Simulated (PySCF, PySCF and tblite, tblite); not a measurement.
# C7H13As: a path driven as pyramidal inversion, and NMR exchange, part 2 of 2

PySCF and tblite. Atoms count from 0. Earlier steps stand in the parts before.

## (7) Shieldings, saddle of leg 1: CAM-B3LYP/pcSseg-1

What the job is given:

```
{"job": {"kind": "nmr", "xc": "CAM-B3LYP", "basis": "pcSseg-1", "pop": false}, "charge": 0, "multiplicity": 1}
C      3.459217    -0.676129    -0.414270
C      2.082994    -0.164758    -0.679927
C      1.027809    -0.410626     0.078442
C     -0.352413     0.096994    -0.193134
C     -0.882652     0.921884     0.997014
C     -2.279447     1.443000     0.678658
As    -3.035982    -0.138094    -0.212170
C     -1.319221    -1.061439    -0.453585
H      4.154760     0.155131    -0.300016
H      3.804550    -1.280638    -1.252872
H      3.483607    -1.281289     0.488573
H      1.979091     0.448406    -1.566833
H      1.127800    -1.026171     0.964424
H     -0.332815     0.748006    -1.075751
H     -0.195413     1.743864     1.209527
H     -0.922162     0.273418     1.877142
H     -2.821841     1.733294     1.580923
H     -2.230918     2.311022     0.010784
H     -4.391273    -0.492430    -0.565110
H     -1.169962    -1.862134     0.280727
H     -1.185728    -1.481312    -1.452546
```

The log of the run:

```text
coarse grid: 75728 points
cycle   1  E = -2509.9965846572  dE =  4.046e-01  |g| = 7.326e-01  |ddm| = 4.196e+00
cycle   2  E = -2510.0190092379  dE = -2.242e-02  |g| = 4.797e-01  |ddm| = 5.429e-01
cycle   3  E = -2510.0387203540  dE = -1.971e-02  |g| = 8.956e-02  |ddm| = 2.839e-01
cycle   4  E = -2510.0397828668  dE = -1.063e-03  |g| = 2.232e-02  |ddm| = 9.167e-02
cycle   5  E = -2510.0398990460  dE = -1.162e-04  |g| = 7.123e-03  |ddm| = 2.693e-02
cycle   6  E = -2510.0399112242  dE = -1.218e-05  |g| = 2.300e-03  |ddm| = 8.098e-03
cycle   7  E = -2510.0399124614  dE = -1.237e-06  |g| = 5.741e-04  |ddm| = 2.719e-03
final grid: 161368 points
cycle   8  E = -2510.0399093076  dE = -3.848e-08  |g| = 6.675e-04  |ddm| = 2.023e-03
cycle   9  E = -2510.0399092523  dE =  5.535e-08  |g| = 8.289e-04  |ddm| = 1.271e-03
cycle  10  E = -2510.0399094146  dE = -1.623e-07  |g| = 6.475e-05  |ddm| = 6.850e-04
cycle  11  E = -2510.0399094157  dE = -1.076e-09  |g| = 8.933e-06  |ddm| = 6.170e-05
cycle  12  E = -2510.0399094157  dE = -3.911e-11  |g| = 4.575e-06  |ddm| = 2.724e-05
converged SCF energy = -2510.0399094157

GIAO shielding tensors (ppm)
atom      isotropic    diamagn.    paramagn.     s11        s22        s33       span
  0 C      163.469     245.239     -81.771    151.663    153.036    185.706     34.043
  1 C       47.886     255.866    -207.980    -68.577     64.170    148.065    216.642
  2 C       38.978     256.697    -217.719    -75.959     68.696    124.198    200.157
  3 C      134.586     247.010    -112.424    121.744    125.805    156.209     34.465
  4 C      145.581     248.112    -102.531    128.056    152.549    156.138     28.082
  5 C      161.767     247.154     -85.387    136.968    162.936    185.398     48.429
  6 As    1616.091    2880.445   -1264.354   1154.452   1263.249   2430.572   1276.120
  7 C      157.858     247.134     -89.276    135.415    152.075    186.084     50.669
  8 H       29.919      27.178       2.742     25.949     27.724     36.084     10.135
  9 H       29.918      26.979       2.939     25.930     27.734     36.089     10.159
 10 H       30.081      29.184       0.897     26.255     29.921     34.066      7.811
 11 H       25.915      34.596      -8.681     23.246     23.745     30.753      7.508
 12 H       26.226      34.642      -8.416     22.796     24.832     31.051      8.255
 13 H       29.653      34.696      -5.043     25.369     27.971     35.618     10.249
 14 H       29.979      31.969      -1.990     24.801     28.556     36.581     11.779
 15 H       30.423      32.173      -1.750     25.993     28.600     36.677     10.683
 16 H       28.946      28.068       0.878     23.201     25.818     37.819     14.618
 17 H       28.694      29.699      -1.005     22.519     26.115     37.449     14.930
 18 H       24.667      30.027      -5.360     18.358     21.890     33.753     15.395
 19 H       29.139      30.930      -1.791     22.710     27.936     36.772     14.062
 20 H       29.144      30.503      -1.359     23.705     27.165     36.561     12.856
```

Run time: 1.7 min. Hardware: 1 thread of Arm Neoverse N1, shared host; peak memory 1.3 GiB.

This run: HOMO -5.77 eV, LUMO 1.01 eV; dipole 1.17 D.

## (8) Shieldings, end: CAM-B3LYP/pcSseg-1

What the job is given:

```
{"job": {"kind": "nmr", "xc": "CAM-B3LYP", "basis": "pcSseg-1", "pop": false}, "charge": 0, "multiplicity": 1}
C      3.409532    -0.793930    -0.249212
C      2.089432    -0.170697    -0.559365
C      0.976938    -0.381387     0.124003
C     -0.350999     0.227240    -0.194997
C     -0.964795     0.942877     1.010402
C     -2.352231     1.408981     0.595622
As    -3.187609    -0.132218    -0.335551
C     -1.350070    -0.847193    -0.645871
H      4.156560    -0.022698    -0.061731
H      3.754577    -1.386880    -1.096368
H      3.341691    -1.437211     0.624799
H      2.080236     0.494565    -1.414259
H      0.984762    -1.051111     0.975999
H     -0.227804     0.959397    -1.001998
H     -0.333918     1.776313     1.329359
H     -1.042138     0.236086     1.841753
H     -2.947787     1.747469     1.445627
H     -2.273999     2.244309    -0.107443
H     -3.397671    -0.908784     0.948280
H     -1.211960    -1.763359    -0.066956
H     -1.191247    -1.098778    -1.697407
```

The log of the run:

```text
coarse grid: 75728 points
cycle   1  E = -2510.0696306021  dE =  2.647e-01  |g| = 7.613e-01  |ddm| = 4.142e+00
cycle   2  E = -2510.0873372731  dE = -1.771e-02  |g| = 5.472e-01  |ddm| = 6.462e-01
cycle   3  E = -2510.1167635244  dE = -2.943e-02  |g| = 9.576e-02  |ddm| = 3.836e-01
cycle   4  E = -2510.1181140613  dE = -1.351e-03  |g| = 2.539e-02  |ddm| = 1.027e-01
cycle   5  E = -2510.1182753483  dE = -1.613e-04  |g| = 7.426e-03  |ddm| = 2.784e-02
cycle   6  E = -2510.1182883400  dE = -1.299e-05  |g| = 2.471e-03  |ddm| = 9.356e-03
cycle   7  E = -2510.1182897917  dE = -1.452e-06  |g| = 5.835e-04  |ddm| = 2.756e-03
final grid: 161368 points
cycle   8  E = -2510.1182439150  dE = -6.429e-08  |g| = 6.579e-04  |ddm| = 2.052e-03
cycle   9  E = -2510.1182438683  dE =  4.671e-08  |g| = 8.168e-04  |ddm| = 1.281e-03
cycle  10  E = -2510.1182440153  dE = -1.471e-07  |g| = 6.050e-05  |ddm| = 6.660e-04
cycle  11  E = -2510.1182440163  dE = -9.400e-10  |g| = 1.392e-05  |ddm| = 6.921e-05
converged SCF energy = -2510.1182440163

GIAO shielding tensors (ppm)
atom      isotropic    diamagn.    paramagn.     s11        s22        s33       span
  0 C      163.491     245.338     -81.847    152.018    152.791    185.664     33.646
  1 C       49.650     255.823    -206.173    -66.184     67.291    147.844    214.027
  2 C       38.314     256.221    -217.907    -76.459     69.028    122.374    198.832
  3 C      131.322     246.185    -114.863    108.332    127.616    158.017     49.684
  4 C      139.398     247.367    -107.969    113.015    151.499    153.680     40.665
  5 C      157.552     248.583     -91.031    133.251    160.812    178.592     45.341
  6 As    1447.885    2873.108   -1425.223   1181.691   1544.819   1617.146    435.454
  7 C      156.335     246.845     -90.510    119.716    161.199    188.090     68.374
  8 H       29.925      27.206       2.719     25.939     27.702     36.133     10.194
  9 H       29.923      27.192       2.731     25.922     27.776     36.071     10.150
 10 H       30.077      29.363       0.714     26.293     29.950     33.987      7.694
 11 H       26.018      34.606      -8.589     23.421     23.826     30.806      7.385
 12 H       26.176      34.766      -8.590     22.452     24.987     31.089      8.636
 13 H       29.843      34.918      -5.075     26.469     27.599     35.459      8.990
 14 H       29.699      31.843      -2.143     24.383     28.387     36.328     11.945
 15 H       30.468      32.999      -2.532     26.367     29.124     35.912      9.545
 16 H       29.857      28.879       0.978     24.512     26.962     38.098     13.586
 17 H       30.362      30.229       0.134     24.984     27.921     38.183     13.199
 18 H       28.310      29.648      -1.339     22.380     23.689     38.860     16.480
 19 H       30.194      31.709      -1.515     24.636     29.225     36.722     12.085
 20 H       30.096      30.867      -0.770     24.383     29.069     36.837     12.454
```

Wall time 99 s (1 thread of Arm Neoverse N1, shared host); peak memory 1.3 GiB.

This run: HOMO -7.95 eV, LUMO 1.61 eV; dipole 1.30 D.

## (9) Barriers, rates and exchange

What the job is given:

```
{"job": {"smiles": "C/C=C/[C@@H]1CC[As@@H]C1", "charge": 0, "mult": 1, "motion": "inversion", "what": "arsenic", "atoms": [6], "drives": [{"terms": [["t", [18, 5, 7, 6], 0.3333333333333333], ["t", [5, 7, 18, 6], 0.3333333333333333], ["t", [7, 18, 5, 6], 0.3333333333333333]], "neg": true, "n": 8}], "study": "path", "level": {"kind": "nmr", "xc": "CAM-B3LYP", "basis": "pcSseg-1"}, "fields": [80, 250, 270], "first": 1, "seed": 11, "kind": "path"}, "charge": 0, "multiplicity": 1}
C      3.402407    -0.664999    -0.475512
C      2.002822    -0.189846    -0.681699
C      1.006026    -0.388269     0.164593
C     -0.399029     0.075350    -0.048024
C     -0.901882     0.944037     1.107713
C     -2.373210     1.268251     0.860394
As    -3.189947    -0.330443    -0.019970
C     -1.369160    -1.102875    -0.142169
H      4.091464     0.179563    -0.474256
H      3.698244    -1.329673    -1.287195
H      3.498850    -1.197948     0.467292
H      1.828622     0.352779    -1.602968
H      1.177934    -0.934094     1.084876
H     -0.453212     0.660367    -0.974168
H     -0.303587     1.853309     1.200096
H     -0.798301     0.378369     2.038205
H     -2.882056     1.504617     1.798273
H     -2.476238     2.135145     0.204502
H     -3.130903     0.263110    -1.412138
H     -1.214174    -1.779253     0.704834
H     -1.223589    -1.680555    -1.057096
```

The log of the run:

```text
stationary points (kcal/mol above the start)
  n  kind          group   xTB      DFT    lowest mode
  0  minimum      C1       0.00     0.00      49.0
  1  saddle       C1      70.36    49.31   -1767.7
  2  minimum      C1       0.08     0.07      49.8

GFN2-xTB energies: T/K, barrier G, reaction G (kcal/mol), k forward, k back (1/s)
 150.00    69.38     0.12   2.61e-89   3.89e-89
 200.00    69.39     0.14    6.2e-64   8.71e-64
 250.00    69.41     0.15    1.1e-48   1.49e-48
 298.15    69.43     0.17   7.97e-39   1.06e-38
 350.00    69.45     0.19   3.13e-31   4.11e-31
 400.00    69.48     0.21    9.1e-26   1.18e-25
 500.00    69.55     0.25   4.14e-18   5.32e-18

CAM-B3LYP/pcSseg-1 + D3(BJ) energies: T/K, barrier G, reaction G (kcal/mol), k forward, k back (1/s)
 150.00    48.32     0.11   1.23e-58   1.75e-58
 200.00    48.34     0.12   6.26e-41   8.52e-41
 250.00    48.36     0.14   2.77e-30   3.67e-30
 298.15    48.38     0.16   2.15e-23   2.81e-23
 350.00    48.40     0.18   4.37e-18   5.64e-18
 400.00    48.43     0.20   2.89e-14    3.7e-14
 500.00    48.50     0.24   6.59e-09   8.36e-09
```

Barriers by level (kcal/mol; entropies in cal/(mol K)). Zero-point and thermal terms come from xTB in every row. ΔG‡ leaves symmetry out; the rate counts one path; effective ΔG‡, where given, is the barrier that would give that rate by Eyring's equation alone:

```csv
level,ΔE‡,with zero-point,ΔH‡,ΔS‡,ΔG‡ (298 K),ΔE of reaction,k at 298 K (1/s),effective ΔG‡
GFN2-xTB,70.36,69.33,69.26,-0.6,69.43,0.08,8e-39,69.43
CAM-B3LYP/pcSseg-1 + D3(BJ),49.31,48.28,48.21,-0.6,48.38,0.07,2.2e-23,48.38
```

Sites that the driver pairs across this motion, and where their lines would merge (no couplings; faster rotations or exchange between molecules can average them sooner):

```csv
nucleus,sites: shielding (ppm),proton frequency (MHz),spread (Hz),coalescence (K),lines at 298 K
13C,C5: 164.1; C5 (end): 157.6,270,447,above 800,–
13C,C7: 150.3; C7 (end): 156.3,270,409,above 800,–
13C,C4: 143.2; C4 (end): 139.4,270,255,above 800,–
13C,C3: 127.7; C3 (end): 131.3,270,245,above 800,–
1H,H17: 29.81; H17 (end): 30.36,270,149,above 800,–
1H,H19: 30.67; H19 (end): 30.19,270,129,above 800,–
1H,H15: 30.69; H15 (end): 30.47,270,59,above 800,–
1H,H13: 29.65; H13 (end): 29.84,270,51,above 800,–
```

Rows that set an atom against itself at the end compare its shielding in the two forms.

## (10) Outcome

This closing draws on all 2 parts.

```
                               quantity                               value
  barrier (CAM-B3LYP/pcSseg-1 + D3(BJ))  ΔE‡ 49.3, ΔG‡(298 K) 48.4 kcal/mol
                     barrier (GFN2-xTB)                   ΔE‡ 70.4 kcal/mol
                          rate at 298 K                         2.2e-23 s⁻¹
                        end of the path         0.1 kcal/mol from the start
stages that failed or stayed incomplete                                   1
```

What this shows: The barrier is 49.3 kcal/mol at the DFT level (xTB: 70.4); with thermal terms and the count of paths the DFT value gives a rate of 2.2e-23 s⁻¹ at 298 K. An error of 1.4 kcal/mol changes that rate tenfold. The moving atom is hydrogen and the barrier is narrow, so tunnelling, which is left out, should speed the exchange.
